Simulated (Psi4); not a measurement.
# SnH2F (SMILES [F][SnH2]): U-r2SCAN/def2-QZVPD (density fitting, core potential, sweep point 6)

Aim: the vertical doublet–quartet gap of SnH2F at U-r2SCAN/def2-QZVPD (density fitting, core potential, sweep point 6), from 2 runs. 

The results are computed with Psi4 1.11.

**1. The molecule**

SnH2F: 4 atoms, total charge 0, spin state doublet. SMILES: `[F][SnH2]`. The coordinates come from a PBE0-D4/def2-TZVP relaxation.

Bond lengths: F1–Sn2 1.932 Å, Sn2–H3 1.726 Å, Sn2–H4 1.726 Å. Angles: F1–Sn2–H3 103.3°, F1–Sn2–H4 103.3°, H3–Sn2–H4 113.3°.

**2. A single-point energy at U-r2SCAN/def2-QZVPD (density fitting, core potential, sweep point 6)**

calc.py reads:

```python
import psi4

psi4.set_memory('1600 MB')
psi4.set_num_threads(1)
psi4.set_output_file('psi4.out', False)

geom = psi4.geometry("""
0 2
F     -1.552600    -0.190000     0.640700
Sn     0.028300    -0.242200    -0.468300
H      1.184100    -1.054400     0.524100
H      0.395700     1.426200    -0.716700
units angstrom
symmetry c1
""")

psi4.set_options({
    'reference': 'uks',
    'puream': True,
    'scf_type': 'df',
    'dft_radial_points': 99,
    'dft_spherical_points': 590,
    'maxiter': 150,
})

result = psi4.energy("r2scan/def2-QZVPD")
print(f'total energy {result:.8f} hartree = {result * 27.211386:.5f} eV')
for k, v in sorted(psi4.core.scalar_variables().items()):
    print(f'{k:45s} {v:18.10f}')
```

Run with:

```bash
$ python calc.py
```

psi4.out:

```text
[...]
    !!!  WARNING: ECP capability is in beta. Please check occupations closely.  !!!
[...]
  Running in c1 symmetry.
[...]
  Nuclear repulsion =   71.224961374238049
[...]
  Multiplicity = 2
[...]
  Nalpha       = 17
  Nbeta        = 16
[...]
    Number of basis functions: 220
[...]
   @DF-UKS iter   1:  -315.15370882299351   -1.08803e+00   3.84556e-03 ADIIS/DIIS
[...]
   @DF-UKS iter   9:  -315.42200540026118   -7.59659e-08   4.13061e-07 DIIS
[...]
   @S^2 Observed:                7.539186180E-01
[...]
    Orbital Energies [Eh]
    ---------------------
    Alpha Occupied:
       1A    -24.434751     2A     -5.059985     3A     -3.401622
       4A     -3.399482     5A     -3.396246     6A     -1.094922
       7A     -0.989974     8A     -0.989351     9A     -0.986500
      10A     -0.984987    11A     -0.972443    12A     -0.494146
      13A     -0.365615    14A     -0.356267    15A     -0.344465
      16A     -0.310755    17A     -0.221331
    Alpha Virtual:
      18A     -0.052448    19A     -0.014855    20A      0.006118
      21A      0.031886    22A      0.072392    23A      0.075454
      24A      0.079503    25A      0.084189    26A      0.087704
[...]
  @DF-UKS Final Energy:  -315.42200540026118
   => Energetics <=
    Nuclear Repulsion Energy =             71.2249613742380490
    One-Electron Energy =                -659.3973541863917944
    Two-Electron Energy =                 302.0686638144730978
    DFT Exchange-Correlation Energy =     -29.3182764025805689
    Empirical Dispersion Energy =           0.0000000000000000
    VV10 Nonlocal Energy =                  0.0000000000000000
    Total Energy =                       -315.4220054002611846
[...]
 Multipole Moments:
 ------------------------------------------------------------------------------------
     Multipole            Electronic (a.u.)      Nuclear  (a.u.)        Total (a.u.)
 ------------------------------------------------------------------------------------
 L = 1.  Multiply by 2.5417464519 to convert [e a0] to [Debye]
 Dipole X            :         12.1822400          -11.3966557            0.7855843
 Dipole Y            :         -1.7611885            1.6850364           -0.0761521
 Dipole Z            :        -11.2630896           10.6115281           -0.6515616
 Magnitude           :                                                    1.0234619
[...]
```

Standard output:

```text
total energy -315.42200540 hartree = -8583.06994 eV
CURRENT ENERGY                                   -315.4220054003
CURRENT REFERENCE ENERGY                         -315.4220054003
DD SOLVATION ENERGY                                 0.0000000000
DFT FUNCTIONAL TOTAL ENERGY                      -315.4220054003
DFT TOTAL ENERGY                                 -315.4220054003
DFT VV10 ENERGY                                     0.0000000000
DFT XC ENERGY                                     -29.3182764026
GRID ELECTRONS ALPHA                               17.0000002945
GRID ELECTRONS BETA                                16.0000002766
GRID ELECTRONS TOTAL                               33.0000005712
NUCLEAR REPULSION ENERGY                           71.2249613742
ONE-ELECTRON ENERGY                              -659.3973541864
PCM POLARIZATION ENERGY                             0.0000000000
PE ENERGY                                           0.0000000000
SCF ITERATION ENERGY                             -315.4220054003
SCF ITERATIONS                                      9.0000000000
SCF TOTAL ENERGY                                 -315.4220054003
TWO-ELECTRON ENERGY                               302.0686638145
XC GRID RADIAL POINTS                              99.0000000000
XC GRID SPHERICAL POINTS                          590.0000000000
XC GRID TOTAL POINTS                           226478.0000000000
```

Run time: 78 s. Hardware: 1 thread of Intel Xeon 6975P-C (Granite Rapids), shared host; peak memory 1.3 GiB.

**3. The quartet at the same level**

calc.py reads:

```python
import psi4

psi4.set_memory(1600000000)
psi4.set_num_threads(1)
psi4.set_output_file('run.log', False)

m = psi4.geometry("""
0 4
F     -1.552600    -0.190000     0.640700
Sn     0.028300    -0.242200    -0.468300
H      1.184100    -1.054400     0.524100
H      0.395700     1.426200    -0.716700
units angstrom
symmetry c1
""")

psi4.set_options({
    'reference': 'uks',
    'puream': True,
    'scf_type': 'df',
    'dft_radial_points': 99,
    'dft_spherical_points': 590,
    'maxiter': 150,
})

e_tot = psi4.energy("r2scan/def2-QZVPD")
print(f'total energy {e_tot:.8f} hartree = {e_tot * 27.211386:.5f} eV')
```

Run with:

```bash
$ python calc.py
```

run.log:

```text
[...]
    !!!  WARNING: ECP capability is in beta. Please check occupations closely.  !!!
[...]
  Running in c1 symmetry.
[...]
  Nuclear repulsion =   71.224961374238049
[...]
  Multiplicity = 4
[...]
  Nalpha       = 18
  Nbeta        = 15
[...]
    Number of basis functions: 220
[...]
   @DF-UKS iter   1:  -314.87374901314519   -8.08069e-01   4.06539e-03 ADIIS/DIIS
[...]
   @DF-UKS iter  13:  -315.19815817883915   -1.52568e-07   6.77233e-07 DIIS
[...]
   @S^2 Observed:                3.763984689E+00
[...]
    Orbital Energies [Eh]
    ---------------------
    Alpha Occupied:
       1A    -24.477942     2A     -5.077529     3A     -3.419698
       4A     -3.418456     5A     -3.411680     6A     -1.133747
       7A     -1.014651     8A     -1.010423     9A     -1.003799
      10A     -1.001983    11A     -0.990350    12A     -0.544020
      13A     -0.425170    14A     -0.408831    15A     -0.380809
      16A     -0.376767    17A     -0.251728    18A     -0.096894
    Alpha Virtual:
      19A     -0.055891    20A     -0.028930    21A     -0.004580
      22A      0.035989    23A      0.040093    24A      0.045024
      25A      0.054368    26A      0.057571    27A      0.063103
[...]
  @DF-UKS Final Energy:  -315.19815817883915
   => Energetics <=
    Nuclear Repulsion Energy =             71.2249613742380490
    One-Electron Energy =                -658.4332954987592075
    Two-Electron Energy =                 301.2460542193074389
    DFT Exchange-Correlation Energy =     -29.2358782736254739
    Empirical Dispersion Energy =           0.0000000000000000
    VV10 Nonlocal Energy =                  0.0000000000000000
    Total Energy =                       -315.1981581788391509
[...]
 Multipole Moments:
 ------------------------------------------------------------------------------------
     Multipole            Electronic (a.u.)      Nuclear  (a.u.)        Total (a.u.)
 ------------------------------------------------------------------------------------
 L = 1.  Multiply by 2.5417464519 to convert [e a0] to [Debye]
 Dipole X            :         11.8357221          -11.3966557            0.4390664
 Dipole Y            :         -1.5716620            1.6850364            0.1133744
 Dipole Z            :        -10.6637750           10.6115281           -0.0522470
 Magnitude           :                                                    0.4564678
[...]
```

The script printed:

```text
total energy -315.19815818 hartree = -8576.97875 eV
```

Run time: 1.9 min. Hardware: 1 thread of Intel Xeon 6975P-C (Granite Rapids), shared host; peak memory 1.3 GiB.

**4. What came out**

At U-r2SCAN/def2-QZVPD (density fitting, core potential, sweep point 6):

| quantity | value |
| --- | --- |
| doublet: total energy | -315.42201 Eh |
| doublet: dipole moment | 2.60 D |
| doublet: HOMO energy (highest over α and β) | -6.02 eV |
| doublet: LUMO energy (lowest over α and β) | -4.15 eV |
| doublet: ⟨S²⟩ | 0.754 |
| quartet: total energy | -315.19816 Eh |
| quartet: dipole moment | 1.16 D |
| quartet: HOMO energy (highest over α and β) | -2.64 eV |
| quartet: ⟨S²⟩ | 3.764 |
| vertical energy of the quartet above the doublet | 6.091 eV |

What this shows: At this shape the quartet lies 6.09 eV (140 kcal/mol) above the doublet.
